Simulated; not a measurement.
# GdBr3: from a guess to a relaxed structure, part 3 of 4

Where does this trial cell of GdBr3 go when cell and atoms are let free, and does the end survive a random kick?

DFT PBE, scalar-relativistic, plane waves, PAW. The steps go on from the part before.

## Step 4: Relaxation on the finer mesh

The end of the coarse run is made exact in the group found at a tolerance of 0.06 Å and reduced to its primitive cell.

The input, input.yaml:

```yaml
crystal:
  lattice:
    - [5.347409523, 0.0, 0.0]
    - [-2.6737047615, 4.6309924913, 0.0]
    - [0.0, 0.0, 5.6473125633]
  atoms:
    - { symbol: Gd, position: [0.0, 0.0, 0.0], spin: 7.57 }
    - { symbol: Br, position: [0.3333333333, 0.6666666667, 0.0] }
    - { symbol: Br, position: [0.6666666667, 0.3333333333, 0.0] }
    - { symbol: Br, position: [0.0, 0.0, 0.5] }
basis:
  ecutwfc: 420
kpoints:
  mp_grid: { grid: [6, 6, 6] }
hamiltonian:
  xc: pbe
scf:
  occupations: { method: gaussian, width: 0.02 }
output:
  forces: true
  stress: true
  eigenvalues: true
  populations: true
  write_density: true
  write_potential: true
  elf: true
  volumetric_format: npy
magnetization:
  spin_polarized: true
relax:
  adjacent_minimum: "off"
  f_tol: 0.01
  max_steps: 80
  cell: { stress_tol: 0.05 }
```

The run is started by

```console
$ dft run input.yaml --threads 1 --pin off --max-ram 2560MiB --backend cpu --events-out ev --progress --plain --runs-dir out
```

The program printed:

```text
Warning: RAYON_NUM_THREADS=1 ignored (pool sized by the plan → 1); use --threads N
Gd: projections on atomic orbitals take those of the free atom [Kr 4d10] 4f7 5s2 5p6 5d1 6s2, of charge +0.00 (hamiltonian.pseudopotentials.projection_atoms); the dataset's partial waves leave at most 2.5e-4 of an orbital's norm unspanned inside its sphere
Engine: dft, aarch64-unknown-linux-gnu
Pseudopotentials: kind: paw
Pseudopotential: Gd, paw, valence charge 18, recommended cutoff 420 eV (normal), Gd.paw
Pseudopotential: Br, paw, valence charge 7, recommended cutoff 420 eV (normal), Br.paw
Functional definition: PBE
  parameter kappa = 0.804
  parameter beta = 0.06672455060314922
  exchange = pbe_x(kappa = kappa, mu = beta*pi^2/3)
  correlation = pbe_c(beta = beta)
Crystal: 4 atoms, lattice volume = 139.849 Å³
Basis set: ecut = 420 eV, 2737 PW (Γ), exchange–correlation on 72×72×80 points (8 copies of the dense FFT grid, shifted against one another)
Bands: 28, of which v1, the nominal top of the filled ones, is band 20 counted from 1 (19 counted from 0)
Symmetry: 24 space group operations
Space group: P6/mmm (ITA 191), of the structure as read, at distance tolerance 5.2e-5 Å
Magnetic group: BNS 191.233 (UNI 1463), of the structure as read, at distance tolerance 5.2e-5 Å
k-points: 28 of 216
Non-local potential: Gd, projectors of the file, l = 0: 3, l = 1: 2, l = 2: 2, l = 3: 3
Non-local potential: Br, projectors of the file, l = 0: 2, l = 1: 2, l = 2: 2
PAW form: soft (Blöchl's): semilocal exchange-correlation on the pseudo side does not see the compensation charge
PAW one-centre angular grid: Gd, 590 points (default); XC on 64 Gauss nodes
PAW one-centre angular grid: Br, 110 points (default); XC on 64 Gauss nodes
Initial density: superposition of atomic densities (chi_scale 0.1, normalization cell, long waves kept (reshape's long-wave potential 0.01 eV rms))
Starting moments: Σ|m| = 7.57 μB on 1 of 4 sites
Initial wavefunctions: pseudopotential atomic-orbital guess
Functional: x = pbe(κ = 0.804, μ = 0.2195149727645171), c = pbe(β = 0.06672455060314922)
SCF iter   1: F=—  HF=-17690.910327 eV  |F-HF|=—  |Δ(HF+E_count)|=         —  Δρ=3.33e-2 (↑3.33e-2 ↓3.18e-2)  dr2=1.32e1  dr2_m=2.61e-2  M=6.889 μB ∫|m|=6.930 μB  β_m=0.30  ethr=3.10e-3  ⟨swp⟩=6.7  Hψ=6774  notcnv=0
Mixer restart at iter 1: flushing history
preconditioner: auto → Resta (q_TF=auto, 2.205 Å⁻¹)  ε∞=7.9  [insulator: Δε(μ)=0.083 eV  Ē_g=6.670 eV  σ=0.020 eV  W_gap=0.62  n_scr=20 (ndim 8)  ℏωp=17.5 eV  f_vac=0.125  D(μ)=5.34/eV (n_scr^D=52)  ε∞_Penn≈7.9]
spin=Collinear: Resta preconditioning applied to the charge; magnetization (m = ρ↑ − ρ↓) channel mixes plain (no charge-response kernel on spin).
SCF iter   2: F=—  HF=-17688.984349 eV  |F-HF|=—  |Δ(HF+E_count)|=    1.93e0  Δρ=1.40e-2 (↑1.40e-2 ↓1.32e-2)  dr2=2.27e0  dr2_m=3.42e-2  M=6.889 μB ∫|m|=6.897 μB  β_m=0.37  ethr=3.10e-3  ⟨swp⟩=3.9  Hψ=4080  notcnv=0  defer=93
SCF iter   3: F=—  HF=-17688.409172 eV  |F-HF|=—  |Δ(HF+E_count)|=   5.75e-1  Δρ=7.61e-3 (↑6.85e-3 ↓7.61e-3)  dr2=4.29e-1  dr2_m=2.80e-2  M=6.899 μB ∫|m|=6.903 μB  β_m=0.49  ethr=3.10e-3  ⟨swp⟩=3.0  Hψ=2708  notcnv=0  defer=81
SCF iter   4: F=—  HF=-17688.346272 eV  |F-HF|=—  |Δ(HF+E_count)|=   6.29e-2  Δρ=7.77e-3 (↑2.89e-3 ↓7.77e-3)  dr2=9.28e-2  dr2_m=2.56e-2  M=7.000 μB ∫|m|=7.002 μB  β_m=0.63  ethr=1.10e-3  ⟨swp⟩=3.1  Hψ=3371  notcnv=0  defer=81
SCF iter   5: F=—  HF=-17688.564132 eV  |F-HF|=—  |Δ(HF+E_count)|=   2.18e-1  Δρ=3.19e-3 (↑1.76e-3 ↓3.19e-3)  dr2=1.47e-2  dr2_m=6.11e-3  M=7.000 μB ∫|m|=7.008 μB  β_m=0.76  ethr=2.38e-4  ⟨swp⟩=3.0  Hψ=3437  notcnv=0  defer=81
SCF iter   6: F=—  HF=-17688.587755 eV  |F-HF|=—  |Δ(HF+E_count)|=   2.36e-2  Δρ=9.59e-4 (↑8.70e-4 ↓9.59e-4)  dr2=1.23e-3  dr2_m=6.23e-4  M=7.000 μB ∫|m|=7.012 μB  β_m=0.88  ethr=3.78e-5  ⟨swp⟩=3.1  Hψ=3700  notcnv=0  defer=81
SCF iter   7: F=—  HF=-17688.589599 eV  |F-HF|=—  |Δ(HF+E_count)|=   1.84e-3  Δρ=3.38e-4 (↑1.93e-4 ↓3.38e-4)  dr2=3.87e-4  dr2_m=5.61e-5  M=7.000 μB ∫|m|=7.011 μB  β_m=0.94  ethr=3.15e-6  ⟨swp⟩=2.1  Hψ=3022  notcnv=0  defer=81
SCF iter   8: F=—  HF=-17688.589901 eV  |F-HF|=—  |Δ(HF+E_count)|=   3.02e-4  Δρ=7.22e-5 (↑5.66e-5 ↓7.22e-5)  dr2=4.64e-5  dr2_m=1.88e-6  M=7.000 μB ∫|m|=7.011 μB  β_m=0.97  ethr=9.93e-7  ⟨swp⟩=2.0  Hψ=2811  notcnv=0  defer=81
SCF iter   9: F=—  HF=-17688.589947 eV  |F-HF|=—  |Δ(HF+E_count)|=   4.59e-5  Δρ=4.40e-5 (↑1.98e-5 ↓4.40e-5)  dr2=9.23e-6  dr2_m=7.50e-7  M=7.000 μB ∫|m|=7.011 μB  β_m=0.98  ethr=1.19e-7  ⟨swp⟩=2.0  Hψ=2645  notcnv=0  defer=81
SCF iter  10: F=—  HF=-17688.589949 eV  |F-HF|=—  |Δ(HF+E_count)|=   2.05e-6  Δρ=1.01e-5 (↑1.01e-5 ↓6.25e-6)  dr2=9.39e-7  dr2_m=2.06e-8  M=7.000 μB ∫|m|=7.011 μB  β_m=0.99  ethr=2.37e-8  ⟨swp⟩=2.1  Hψ=2531  notcnv=0  defer=81
SCF iter  11: F=—  HF=-17688.589949 eV  |F-HF|=—  |Δ(HF+E_count)|=   2.97e-7  Δρ=5.46e-6 (↑1.44e-6 ↓5.46e-6)  dr2=1.13e-7  dr2_m=8.26e-9  M=7.000 μB ∫|m|=7.011 μB  β_m=0.99  ethr=2.41e-9  ⟨swp⟩=2.4  Hψ=2570  notcnv=0  defer=81
SCF iter  12: F=—  HF=-17688.589949 eV  |F-HF|=—  |Δ(HF+E_count)|=   2.68e-8  Δρ=7.78e-7 (↑3.29e-7 ↓7.78e-7)  dr2=1.74e-9  dr2_m=1.10e-10  M=7.000 μB ∫|m|=7.011 μB  β_m=1.00  ethr=2.90e-10  ⟨swp⟩=2.1  Hψ=2533  notcnv=0  defer=81
SCF iter  13: F=-17688.589949 eV  HF=-17688.589949 eV  |F-HF|=1.16e-10  |Δ(HF+E_count)|=   1.64e-9  Δρ=3.91e-7 (↑1.00e-7 ↓3.91e-7)  dr2=2.72e-10  dr2_m=3.52e-11  M=7.000 μB ∫|m|=7.011 μB  ethr=4.46e-12  ⟨swp⟩=14.4  Hψ=10757  notcnv=0
the search or the solves at the SCF's close seem to have found levels that the self-consistency loop had missed (the run counts 1). By its estimate they hold under 1e-12 electrons; where the run keeps them, the occupations were computed again with them
SCF 1 converged in 13 iterations: F = -17688.589949 eV  dr2 = 2.72e-10
relax step   1: F+E_penalty+E_count = -17688.58994915 eV  Δ(F+E_penalty+E_count) = +0.000e0 eV  max|allowed force component| = 3.701e-17 eV/Å  Δτ_max = 0.0000 Å  P = +0.179 GPa  Ω = 139.849 Å³  (13 SCF iters, dr2 threshold 1.00e-7 eV, accepted)
Crystal: 4 atoms, lattice volume = 140.675 Å³
Basis set: ecut = 420 eV, 2749 PW (Γ), exchange–correlation on 72×72×80 points (8 copies of the dense FFT grid, shifted against one another)
Initial density: handed on by an earlier stage of this run
Starting moments: Σ|m| = 7.57 μB on 1 of 4 sites; this step starts from the density that it was given
Initial wavefunctions: those handed on with the density
iter 1 solved again at ethr=1.53e-6 eV; its pass at ethr=3.10e-3 eV (dr2=5.98e-4 eV) is discarded
SCF iter   1: F=—  HF=-17688.590608 eV  |F-HF|=—  |Δ(HF+E_count)|=         —  Δρ=5.95e-4 (↑5.90e-4 ↓5.95e-4)  dr2=5.98e-4  dr2_m=4.04e-4  M=7.000 μB ∫|m|=7.011 μB  β_m=0.65  ethr=1.53e-6  ⟨swp⟩=3.1  Hψ=8668  notcnv=0
preconditioner: auto → Resta (q_TF=auto, 2.203 Å⁻¹)  ε∞=5.9  [insulator: Δε(μ)=0.647 eV  Ē_g=7.861 eV  σ=0.020 eV  W_gap=1.00  n_scr=20 (ndim 8)  ℏωp=17.4 eV  f_vac=0.160  D(μ)=0.00/eV (n_scr^D=0)  ε∞_Penn≈5.9]
spin=Collinear: Resta preconditioning applied to the charge; magnetization (m = ρ↑ − ρ↓) channel mixes plain (no charge-response kernel on spin).
SCF iter   2: F=—  HF=-17688.590624 eV  |F-HF|=—  |Δ(HF+E_count)|=   1.58e-5  Δρ=2.92e-4 (↑2.11e-4 ↓2.92e-4)  dr2=7.49e-5  dr2_m=7.37e-5  M=7.000 μB ∫|m|=7.011 μB  β_m=0.65  ethr=1.53e-6  ⟨swp⟩=2.2  Hψ=2730  notcnv=0
SCF iter   3: F=—  HF=-17688.590646 eV  |F-HF|=—  |Δ(HF+E_count)|=   2.22e-5  Δρ=8.15e-5 (↑8.15e-5 ↓4.54e-5)  dr2=1.61e-5  dr2_m=3.84e-6  M=7.000 μB ∫|m|=7.011 μB  β_m=0.61  ethr=1.92e-7  ⟨swp⟩=2.0  Hψ=2677  notcnv=0
SCF iter   4: F=—  HF=-17688.590639 eV  |F-HF|=—  |Δ(HF+E_count)|=   6.91e-6  Δρ=3.32e-5 (↑1.85e-5 ↓3.32e-5)  dr2=4.83e-6  dr2_m=2.63e-7  M=7.000 μB ∫|m|=7.011 μB  β_m=0.74  ethr=4.12e-8  ⟨swp⟩=2.0  Hψ=2756  notcnv=0
SCF iter   5: F=—  HF=-17688.590641 eV  |F-HF|=—  |Δ(HF+E_count)|=   2.11e-6  Δρ=1.13e-5 (↑6.12e-6 ↓1.13e-5)  dr2=6.66e-7  dr2_m=3.87e-8  M=7.000 μB ∫|m|=7.011 μB  β_m=0.87  ethr=1.24e-8  ⟨swp⟩=2.4  Hψ=2608  notcnv=0
SCF iter   6: F=—  HF=-17688.590642 eV  |F-HF|=—  |Δ(HF+E_count)|=   5.48e-7  Δρ=2.06e-6 (↑1.95e-6 ↓2.06e-6)  dr2=3.47e-8  dr2_m=1.47e-9  M=7.000 μB ∫|m|=7.011 μB  β_m=0.93  ethr=1.71e-9  ⟨swp⟩=2.0  Hψ=2644  notcnv=0
SCF iter   7: F=-17688.590642 eV  HF=-17688.590642 eV  |F-HF|=4.71e-9  |Δ(HF+E_count)|=   3.59e-8  Δρ=6.27e-7 (↑5.48e-7 ↓6.27e-7)  dr2=5.98e-9  dr2_m=4.05e-11  M=7.000 μB ∫|m|=7.011 μB  ethr=8.89e-11  ⟨swp⟩=6.8  Hψ=9426  notcnv=0
SCF 2 converged in 7 iterations: F = -17688.590642 eV  dr2 = 5.98e-9
relax step   2: F+E_penalty+E_count = -17688.59064172 eV  Δ(F+E_penalty+E_count) = -6.926e-4 eV  max|allowed force component| = 1.804e-16 eV/Å  Δτ_max = 0.0000 Å  P = -0.037 GPa  Ω = 140.675 Å³  energy of the carried Pulay correction = -7.349e-5 eV  (7 SCF iters, dr2 threshold 2.22e-7 eV, accepted)
Initial wavefunctions: pseudopotential atomic-orbital guess (no wavefunctions were taken with the density)
iter 1 solved again at ethr=2.30e-7 eV; its pass at ethr=3.10e-3 eV (dr2=8.97e-5 eV) is discarded
SCF iter   1: F=—  HF=-17688.590710 eV  |F-HF|=—  |Δ(HF+E_count)|=         —  Δρ=3.38e-6 (↑1.78e-6 ↓3.38e-6)  dr2=1.11e-8  dr2_m=4.79e-9  M=7.000 μB ∫|m|=7.011 μB  β_m=0.65  ethr=2.30e-7  ⟨swp⟩=4.0  Hψ=12588  notcnv=0
eigensolver tolerance schedule: the retry pair's looser diagonalisation over-reported the residual by 8051.02 of it (diagonalisation noise at 1.48 of the residual, at the tolerance the schedule requests for it); recorded, not acted on — ethr = c·dr2/N_el stays at c = 1.0e-1
preconditioner: auto → Resta (q_TF=auto, 2.203 Å⁻¹)  ε∞=5.9  [insulator: Δε(μ)=0.636 eV  Ē_g=7.850 eV  σ=0.020 eV  W_gap=1.00  n_scr=20 (ndim 8)  ℏωp=17.4 eV  f_vac=0.159  D(μ)=0.00/eV (n_scr^D=0)  ε∞_Penn≈5.9]
spin=Collinear: Resta preconditioning applied to the charge; magnetization (m = ρ↑ − ρ↓) channel mixes plain (no charge-response kernel on spin).
SCF iter   2: F=—  HF=-17688.590709 eV  |F-HF|=—  |Δ(HF+E_count)|=   1.07e-6  Δρ=1.35e-6 (↑8.81e-7 ↓1.35e-6)  dr2=3.07e-9  dr2_m=7.84e-10  M=7.000 μB ∫|m|=7.011 μB  β_m=0.65  ethr=2.86e-11  ⟨swp⟩=3.9  Hψ=3864  notcnv=0
SCF iter   3: F=—  HF=-17688.590709 eV  |F-HF|=—  |Δ(HF+E_count)|=   5.25e-9  Δρ=2.66e-7 (↑2.66e-7 ↓2.62e-7)  dr2=9.01e-10  dr2_m=3.91e-12  M=7.000 μB ∫|m|=7.011 μB  β_m=0.64  ethr=7.87e-12  ⟨swp⟩=2.0  Hψ=2544  notcnv=0
SCF iter   4: F=—  HF=-17688.590709 eV  |F-HF|=—  |Δ(HF+E_count)|=  4.73e-10  Δρ=1.75e-7 (↑1.46e-7 ↓1.75e-7)  dr2=3.15e-10  dr2_m=8.85e-12  M=7.000 μB ∫|m|=7.011 μB  β_m=0.74  ethr=2.31e-12  ⟨swp⟩=2.4  Hψ=2495  notcnv=0
SCF iter   5: F=—  HF=-17688.590709 eV  |F-HF|=—  |Δ(HF+E_count)|=  2.76e-10  Δρ=1.30e-7 (↑7.21e-8 ↓1.30e-7)  dr2=7.99e-11  dr2_m=4.87e-12  M=7.000 μB ∫|m|=7.011 μB  β_m=0.87  ethr=1.00e-12  ⟨swp⟩=2.3  Hψ=2155  notcnv=0
SCF iter   6: F=-17688.590709 eV  HF=-17688.590709 eV  |F-HF|=0.00e0  |Δ(HF+E_count)|=  8.00e-11  Δρ=1.94e-8 (↑9.79e-9 ↓1.94e-8)  dr2=9.63e-13  dr2_m=1.17e-13  M=7.000 μB ∫|m|=7.011 μB  ethr=1.00e-12  ⟨swp⟩=6.1  Hψ=6634  notcnv=0
SCF 3 converged in 6 iterations: F = -17688.590709 eV  dr2 = 9.63e-13
relax step   3: F+E_penalty+E_count = -17688.59070917 eV  Δ(F+E_penalty+E_count) = -6.744e-5 eV  max|allowed force component| = 7.401e-17 eV/Å  Δτ_max = 0.0000 Å  P = -0.037 GPa  Ω = 140.675 Å³  stress off target by 3.84e-2 GPa  SCF on the basis re-selected at this cell (its energy is not comparable with the rows above)  (6 SCF iters)
basis re-selected at this cell: Δ(F+E_penalty+E_count) = -6.744e-5 eV, ΔP = -0.000 GPa vs the last step (what re-selecting the basis moved, of the pressure what is left beyond the Pulay correction that the steps carried, after the strain that the cell walked since its last selection, with what the two solves' SCF thresholds leave and, on support functions, any second-order correction that the steps lacked; it is no measure of the basis error at this ecutwfc). This SCF's stress stands 3.84e-2 GPa from its target on what of the cell is left free (relax.cell.stress_tol is 5.00e-2 GPa) and its largest allowed force component is 7.40e-17 eV/Å (relax.f_tol is 1.00e-2 eV/Å): within both
SCF converged after 6 iterations
Magnetization: 7.0000 μB (23.0000 up, 16.0000 down)
Absolute magnetization: 7.0103 μB (∫|ρ↑−ρ↓|, with the PAW one-centre terms)
Spin contamination: 0.0100 ħ² per cell (⟨S²⟩ above its minimum at these occupations)
Per-site moments (μB) at R_I (Å): [(6.882302156729378, 1.1640352373711758), (0.01057534555451587, 1.2776771293912264), (0.010575345554515158, 1.2776771293912264), (0.0013374952392299197, 1.1640352373711758)]
Free energy (F): -17688.590709 eV
Harris-Foulkes:  -17688.590709 eV  (|F-HF|=0.00e0)
Internal energy: -17688.590709 eV  (E = F + TS)
E sigma→0 (E₀):  -17688.590709 eV
Fermi energy:    4.232693 eV
--- Per-component energies (eV) ---
  E_band       = -221.945018
  E_kinetic    = 798.658903
  E_local      = -3931.785443  (includes V_loc(G=0)·N_el)
  E_nonlocal   = 503.838699
  E_hartree    = 1555.053900
  E_xc         = -1025.695498
  E_vxc        = -562.155043  (∫ρ·V_xc dr)
  E_paw        = -13191.061072  (= ΣΔE_a)
  E_vpaw       = -140.609912  (= ΣTr[D̂ρ^β])
  E_aug_tail   = -0.000000  (compensation charges beyond the density's cutoff)
  E_ewald      = -2397.600198
  E_smearing   = -0.000000  (= −TS)
  E_closure    = 0.000000  (closes the sum)
  Σ components = -17688.590709   (vs F -17688.590709, Δ=0.00e0)
--- Forces (eV/Å), atoms counted from 1 ---
  atom   1  Gd    -0.00000000    -0.00000000     0.00000000
  atom   2  Br     0.00000000    -0.00000000     0.00000000
  atom   3  Br    -0.00000000     0.00000000     0.00000000
  atom   4  Br     0.00000000    -0.00000000     0.00000000
  max |Σ_I F_I| component: 1.85e-17 eV/Å
--- Stress (GPa, compression-positive) ---
       -0.036104       0.000000       0.000000
       -0.000000      -0.036104       0.000000
        0.000000       0.000000      -0.038403
  P = ⅓ Tr σ = -0.0369 GPa (-0.369 kbar)
--- Band table (eV; the first three rows and the last of 56) ---
  k-point 0 ↑: bands = ["-41.1996", "-18.6684", "-18.5154", "-18.5154", "-10.9320", "-10.3420", "-9.4324", "-0.7522", "-0.6564", "-0.6564", "-0.6130", "-0.6130", "-0.5615", "-0.5011", "-0.2847", "-0.2847", "0.7793", "1.9027", "1.9027", "2.1481", "2.9770", "3.0670", "3.0670", "6.2859", "6.2859", "7.2754", "7.5467", "9.0522"]
  k-point 1 ↑: bands = ["-41.1996", "-18.6764", "-18.5153", "-18.5153", "-10.9225", "-10.2924", "-9.4320", "-0.7415", "-0.6524", "-0.6524", "-0.6131", "-0.6131", "-0.5615", "-0.5011", "-0.2821", "-0.2821", "0.6017", "1.7933", "1.8754", "1.8754", "2.9620", "2.9882", "2.9882", "6.5650", "6.5650", "7.4457", "8.2830", "9.0549"]
  k-point 2 ↑: bands = ["-41.1995", "-18.6924", "-18.5151", "-18.5151", "-10.9068", "-10.1865", "-9.4312", "-0.7005", "-0.6441", "-0.6441", "-0.6133", "-0.6133", "-0.5615", "-0.5011", "-0.2771", "-0.2771", "0.1185", "1.4018", "1.8157", "1.8157", "2.8630", "2.8630", "2.9324", "7.1598", "7.1598", "7.5710", "9.0606", "9.0606"]
  k-point 27 ↓: bands = ["-38.1458", "-16.5380", "-16.3406", "-16.3406", "-10.1262", "-10.1262", "-10.0387", "-0.8391", "0.1530", "1.1401", "1.1401", "1.6002", "1.6002", "2.6204", "2.6204", "3.5070", "4.5601", "4.5631", "4.5631", "4.6165", "4.6165", "4.6760", "4.9970", "7.7624", "7.7624", "8.5307", "8.5307", "8.9862"]
--- Relaxed structure (2 steps of the walk, 2 accepted, 1 SCFs on fresh bases) ---
  F+E_penalty+E_count = -17688.59070917 eV   max|allowed force component| = 7.401e-17 eV/Å   (the final SCF, on the basis selected at the relaxed cell)
  cell:  # Å, volume = 140.6755 Å³
    - [5.364852615210567, 0.0, 0.0]
    - [-2.6824263076052834, 4.646098652331733, 0.0]
    - [0.0, 0.0, 5.643807211496609]
  atoms:
    - { symbol: Gd, position: [3.5083493097325746e-35, 5.328442544156035e-35, 0.0] }
    - { symbol: Br, position: [0.3333333333333333, 0.6666666666666667, 0.0] }
    - { symbol: Br, position: [0.6666666666666667, 0.33333333333333337, 0.0] }
    - { symbol: Br, position: [-1.2024053199834935e-34, -1.1479977839035356e-34, 0.5] }
--- Löwdin populations: 4 sites ---
  site symbol       q [e]    m [muB]
     0     Gd     17.3031     6.9614
     1     Br      7.2030     0.0135
     2     Br      7.2030     0.0135
     3     Br      7.1886     0.0068
  spilling = 0.002624 (of n_electrons = 39.000000)
```

Run time: 96 s. Hardware: 1 thread of Arm Neoverse N1, shared host; peak memory 0.5 GiB.

The steps of the relaxation:

```csv
step,E - E(step 1) (eV/cell),largest force component (eV/Å),pressure (GPa),volume (Å³)
1,0.0000,0.0000,0.18,139.85
2,-0.0007,0.0000,-0.04,140.68
3,-0.0008,0.0000,-0.04,140.68
```

Step 1 is the start. Step 3 repeats the geometry before it on a plane-wave basis chosen anew for that cell, so its energy need not be comparable with the rows above.

|  | before | after | change |
| --- | --- | --- | --- |
| a (Å) | 5.347 | 5.365 | +0.3 % |
| b (Å) | 5.347 | 5.365 | +0.3 % |
| c (Å) | 5.647 | 5.644 | -0.1 % |
| volume (Å³/atom) | 34.96 | 35.17 | +0.6 % |
| shortest distance (Å) | 2.824 | 2.822 | -0.1 % |
| space group (0.01 Å) | P6/mmm | P6/mmm | same |

Forces and stress were held to the start's 24 operations: a distortion of lower symmetry was not tested.

Site by site:

| atom | moment in the atom's sphere (μB) | Löwdin electrons |
| --- | --- | --- |
| Gd1 | 6.88 | 17.30 |
| Br2 | 0.01 | 7.20 |
| Br3 | 0.01 | 7.20 |
| Br4 | 0.00 | 7.19 |

Density in a lattice plane of the grid's cell (edges 5.36 and 5.36 Å, at 0.000 of the third edge), which holds Gd and Br.

Values in e/Å³, 12 rows by 12 columns:
```
 8.09  2.46  0.36  0.15  0.23  0.33  0.33  0.22  0.14  0.33  2.34  7.83
 1.38  0.36  0.20  0.41  0.81  0.96  0.80  0.39  0.18  0.32  1.25  2.34
 0.17  0.15  0.41  1.05  0.88  0.92  1.05  0.40  0.14  0.16  0.32  0.33
 0.11  0.23  0.81  0.88  0.07  0.88  0.81  0.23  0.11  0.14  0.18  0.14
 0.14  0.33  0.96  0.92  0.88  0.96  0.34  0.15  0.23  0.40  0.39  0.22
 0.16  0.33  0.80  1.05  0.81  0.34  0.17  0.34  0.81  1.05  0.80  0.33
 0.14  0.22  0.39  0.40  0.23  0.15  0.34  0.96  0.88  0.92  0.96  0.33
 0.11  0.14  0.18  0.14  0.11  0.23  0.81  0.88  0.07  0.88  0.81  0.23
 0.17  0.33  0.32  0.16  0.14  0.40  1.05  0.92  0.88  1.05  0.41  0.15
 1.38  2.34  1.25  0.32  0.18  0.39  0.80  0.96  0.81  0.41  0.20  0.36
 8.09  7.83  2.34  0.33  0.14  0.22  0.33  0.33  0.23  0.15  0.36  2.46
13.82  8.09  1.38  0.17  0.11  0.14  0.16  0.14  0.11  0.17  1.38  8.09
```
Columns run along the first of these edges and rows up along the second, over one cell in 12 and 12 even steps from the bottom left corner. Atoms in the plane (fractional): Gd at (0.00, 0.00), Br at (0.33, 0.67), Br at (0.67, 0.33).

ELF in the same plane.

Ten even steps from '0' (0.00) to '9' (0.88):
```
589841112333333210258985
998521367777776521268998
874125899999998621268999
421268998778999721146776
102689962127999620012221
014899610017997310011110
125897200048974112344421
126896101489731146888752
126898657986312589999852
126899999863136899999862
125899998521368975689862
125788864113798410169862
112444321147984000279852
001111001379971001699841
112221002699972126998620
467764112799987789986212
899986212689999999852147
989986212567777776312589
558985201233333321114898
048973101111111110137984
```
Columns run along the first of these edges and rows up along the second, over one cell in 24 and 20 even steps from the bottom left corner. Atoms in the plane (fractional): Gd at (0.00, 0.00), Br at (0.33, 0.67), Br at (0.67, 0.33).

Both are smooth fields of the valence electrons: close to the nuclei they are not physical.

Spin density (up less down) in a lattice plane of the grid's cell (edges 5.36 and 5.36 Å, at 0.000 of the third edge), which holds Gd and Br.

Ten even steps from ' ' (0.00 e/Å³) to '@' (15.38 e/Å³):
```
**==..                                    ..==**
::                                        ..::--
                                                
                                                
                                                
                                                
                                                
                                                
                                                
                                                
                                                
                                                
                                                
                                                
                                                
                                                
                                                
::--::..                                        
****==..                                    ..==
@@##--..                                  ..--##
```
Columns run along the first of these edges and rows up along the second, over one cell in 24 and 20 even steps from the bottom left corner. Atoms in the plane (fractional): Gd at (0.00, 0.00), Br at (0.33, 0.67), Br at (0.67, 0.33).

Outside the cores ELF peaks at 0.90 in the shell around Br, 0.9 Å from Br; 0.90 beside Br, off the lines to its neighbours, 0.9 Å from Br.

(Continued in part 4 of 4.)
